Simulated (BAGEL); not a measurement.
# C2H7BO (SMILES BCCO): HF/STO-3G (density fitting with qzvpp-jkfit)

What is the vertical ionisation energy of C2H7BO at HF/STO-3G (density fitting with qzvpp-jkfit)? 

The calculation is run with BAGEL 1.2.2.

4 further runs of the same task are left out: 1 that didn't finish, 3 set aside as unsound or not needed.

### 1 Starting point

The species is C2H7BO (11 atoms), meant as a singlet with charge 0. As SMILES, `BCCO`. The shape is that of a PBE0-D4/def2-TZVP optimisation. This is one conformer, not always the lowest.

Bond lengths: B1–C2 1.550 Å, C2–C3 1.515 Å, C3–O4 1.413 Å, B1–H5 1.199 Å, B1–H6 1.197 Å, C2–H7 1.107 Å, C2–H8 1.099 Å, C3–H9 1.099 Å, C3–H10 1.092 Å, O4–H11 0.961 Å. Some angles: B1–C2–C3 117.8°, C2–C3–O4 113.7°, B1–C2–H7 102.7°, B1–C2–H8 111.0°, C3–C2–H7 108.9°, C3–C2–H8 111.5°, C2–B1–H5 121.5°, C2–B1–H6 120.0°, C2–C3–H9 109.9°, C2–C3–H10 109.9°.

### 2 The energy at HF/STO-3G (density fitting with qzvpp-jkfit)

input.json reads:

```json
{ "bagel" : [

{
  "title" : "molecule",
  "basis" : "sto-3g",
  "df_basis" : "qzvpp-jkfit",
  "angstrom" : true,
  "geometry" : [
    { "atom" : "B", "xyz" : [   -0.067100,    1.412300,   -0.961500 ] },
    { "atom" : "C", "xyz" : [   -0.483700,    0.136000,   -0.186600 ] },
    { "atom" : "C", "xyz" : [    0.605900,   -0.653100,    0.511100 ] },
    { "atom" : "O", "xyz" : [    0.179500,   -1.915000,    0.983600 ] },
    { "atom" : "H", "xyz" : [    1.081700,    1.643200,   -1.217100 ] },
    { "atom" : "H", "xyz" : [   -0.904400,    2.167300,   -1.364600 ] },
    { "atom" : "H", "xyz" : [   -0.932400,   -0.494600,   -0.978100 ] },
    { "atom" : "H", "xyz" : [   -1.326500,    0.341600,    0.487500 ] },
    { "atom" : "H", "xyz" : [    1.033400,   -0.057000,    1.329800 ] },
    { "atom" : "H", "xyz" : [    1.419700,   -0.860500,   -0.187500 ] },
    { "atom" : "H", "xyz" : [   -0.540700,   -1.777200,    1.604000 ] }
  ]
},
{
  "title" : "hf"
},
{
  "title" : "print",
  "file" : "orbitals.molden",
  "orbitals" : true
}

]}
```

On the command line:

```
$ BAGEL_NUM_THREADS=1 BAGEL input.json > input.out
```

Output:

```text
* using 1 threads per process

  ===============================================================
  ===============================================================

  *** Geometry ***

  { "atom" : "B", "xyz" : [     -0.126801,      2.668860,     -1.816972 ] },
  { "atom" : "C", "xyz" : [     -0.914061,      0.257003,     -0.352623 ] },
  { "atom" : "C", "xyz" : [      1.144985,     -1.234180,      0.965839 ] },
  { "atom" : "O", "xyz" : [      0.339206,     -3.618826,      1.858735 ] },
  { "atom" : "H", "xyz" : [      2.044117,      3.105198,     -2.299986 ] },
  { "atom" : "H", "xyz" : [     -1.709068,      4.095603,     -2.578720 ] },
  { "atom" : "H", "xyz" : [     -1.761981,     -0.934659,     -1.848341 ] },
  { "atom" : "H", "xyz" : [     -2.506722,      0.645530,      0.921241 ] },
  { "atom" : "H", "xyz" : [      1.952843,     -0.107714,      2.512958 ] },
  { "atom" : "H", "xyz" : [      2.682844,     -1.626109,     -0.354324 ] },
  { "atom" : "H", "xyz" : [     -1.021775,     -3.358421,      3.031121 ] },

  Number of auxiliary basis functions:      428

  Since a DF basis is specified, we compute 2- and 3-index integrals:
    o Being stored without compression. Storage requirement is 0.002 GB

  Number of basis functions:       27
  Number of electrons      :       32

    * METHOD: MOLECULE                             0.14

  *** RHF ***

  === Nuclear Repulsion ===
   114.4948925557

      * DIIS with orbital gradients will be used.

  === RHF iteration (sto-3g) ===
      0       -176.99281371          0.01688917           0.01
      1       -177.06360246          0.00407976           0.01
      2       -177.06769417          0.00095674           0.01
      3       -177.06802350          0.00008473           0.01
      4       -177.06802608          0.00002266           0.01
      5       -177.06802627          0.00000371           0.01
      6       -177.06802627          0.00000113           0.01
      7       -177.06802627          0.00000043           0.01
      8       -177.06802627          0.00000011           0.01
      9       -177.06802627          0.00000003           0.01
     10       -177.06802627          0.00000001           0.01
    * SCF iteration converged.

    * Permanent dipole moment:
           (    0.335152,    -0.408313,    -0.163900) a.u.

    * METHOD: HF                                   0.18

    * METHOD: PRINT                                0.00

  ===============================================================
```

Wall time 0.49 s (1 thread of Intel Xeon 6975P-C (Granite Rapids), shared host).

### 3 The doublet cation at the same level

hf.json reads:

```json
{ "bagel" : [

{
  "title" : "molecule",
  "basis" : "sto-3g",
  "df_basis" : "qzvpp-jkfit",
  "angstrom" : true,
  "geometry" : [
    { "atom" : "B", "xyz" : [      -0.067100,       1.412300,      -0.961500 ] },
    { "atom" : "C", "xyz" : [      -0.483700,       0.136000,      -0.186600 ] },
    { "atom" : "C", "xyz" : [       0.605900,      -0.653100,       0.511100 ] },
    { "atom" : "O", "xyz" : [       0.179500,      -1.915000,       0.983600 ] },
    { "atom" : "H", "xyz" : [       1.081700,       1.643200,      -1.217100 ] },
    { "atom" : "H", "xyz" : [      -0.904400,       2.167300,      -1.364600 ] },
    { "atom" : "H", "xyz" : [      -0.932400,      -0.494600,      -0.978100 ] },
    { "atom" : "H", "xyz" : [      -1.326500,       0.341600,       0.487500 ] },
    { "atom" : "H", "xyz" : [       1.033400,      -0.057000,       1.329800 ] },
    { "atom" : "H", "xyz" : [       1.419700,      -0.860500,      -0.187500 ] },
    { "atom" : "H", "xyz" : [      -0.540700,      -1.777200,       1.604000 ] }
  ]
},

{
  "title" : "uhf",
  "charge" : 1,
  "nopen" : 1
},

{
  "title" : "print",
  "file" : "orbitals.molden",
  "orbitals" : true
}

]}
```

On the command line:

```
$ BAGEL_NUM_THREADS=1 BAGEL hf.json > hf.out
```

Output:

```text
* using 1 threads per process

  ===============================================================
  ===============================================================

  *** Geometry ***

  { "atom" : "B", "xyz" : [     -0.126801,      2.668860,     -1.816972 ] },
  { "atom" : "C", "xyz" : [     -0.914061,      0.257003,     -0.352623 ] },
  { "atom" : "C", "xyz" : [      1.144985,     -1.234180,      0.965839 ] },
  { "atom" : "O", "xyz" : [      0.339206,     -3.618826,      1.858735 ] },
  { "atom" : "H", "xyz" : [      2.044117,      3.105198,     -2.299986 ] },
  { "atom" : "H", "xyz" : [     -1.709068,      4.095603,     -2.578720 ] },
  { "atom" : "H", "xyz" : [     -1.761981,     -0.934659,     -1.848341 ] },
  { "atom" : "H", "xyz" : [     -2.506722,      0.645530,      0.921241 ] },
  { "atom" : "H", "xyz" : [      1.952843,     -0.107714,      2.512958 ] },
  { "atom" : "H", "xyz" : [      2.682844,     -1.626109,     -0.354324 ] },
  { "atom" : "H", "xyz" : [     -1.021775,     -3.358421,      3.031121 ] },

  Number of auxiliary basis functions:      428

  Since a DF basis is specified, we compute 2- and 3-index integrals:
    o Being stored without compression. Storage requirement is 0.002 GB

  Number of basis functions:       27
  Number of electrons      :       32

    * METHOD: MOLECULE                             0.13

  *** Open-shell HF ***

  === Nuclear Repulsion ===
   114.4948925557

      * DIIS with orbital gradients will be used.

  === UHF iteration (sto-3g) ===
      0       -176.67914579          0.03438266           0.02
      1       -176.77623282          0.01734976           0.02
      2       -176.79961080          0.00709258           0.02
      3       -176.80789488          0.00507252           0.02
      4       -176.81383945          0.00155228           0.02
      5       -176.81421908          0.00102716           0.02
      6       -176.81446059          0.00062936           0.02
      7       -176.81463750          0.00047497           0.02
      8       -176.81483779          0.00022744           0.02
      9       -176.81488568          0.00010749           0.03
     10       -176.81489367          0.00004797           0.02
     11       -176.81489476          0.00001303           0.02
     12       -176.81489482          0.00000270           0.02
     13       -176.81489484          0.00000072           0.02
     14       -176.81489484          0.00000037           0.02
     15       -176.81489484          0.00000021           0.02
     16       -176.81489484          0.00000008           0.02
     17       -176.81489484          0.00000002           0.02
     18       -176.81489484          0.00000000           0.02
    * SCF iteration converged.

    * S^2 (UHF) is 0.7572

    * Permanent dipole moment:
           (    0.208697,     1.254971,    -1.397092) a.u.

    * METHOD: UHF                                  0.45

    * METHOD: PRINT                                0.00

  ===============================================================
```

Run time: 0.75 s. Hardware: 1 thread of Intel Xeon 6975P-C (Granite Rapids), shared host.

### 4 Summary of results

Level: HF/STO-3G (density fitting with qzvpp-jkfit).

| quantity | value |
| --- | --- |
| singlet C2H7BO: total energy | -177.06803 Eh |
| singlet C2H7BO: dipole moment | 1.41 D |
| singlet C2H7BO: HOMO energy | -9.37 eV |
| singlet C2H7BO: LUMO energy | 6.81 eV |
| singlet C2H7BO: HOMO–LUMO gap | 16.18 eV |
| doublet cation: total energy | -176.81489 Eh |
| doublet cation: ⟨S²⟩ | 0.757 |
| vertical ionisation energy (to the doublet cation) | 6.888 eV |

The vertical ionisation energy comes to 6.89 eV (159 kcal/mol). −ε(HOMO) before ionisation, 9.37 eV, is 2.48 eV above this ionisation energy. In a minimal basis such a difference can be off by several eV, whatever the method.
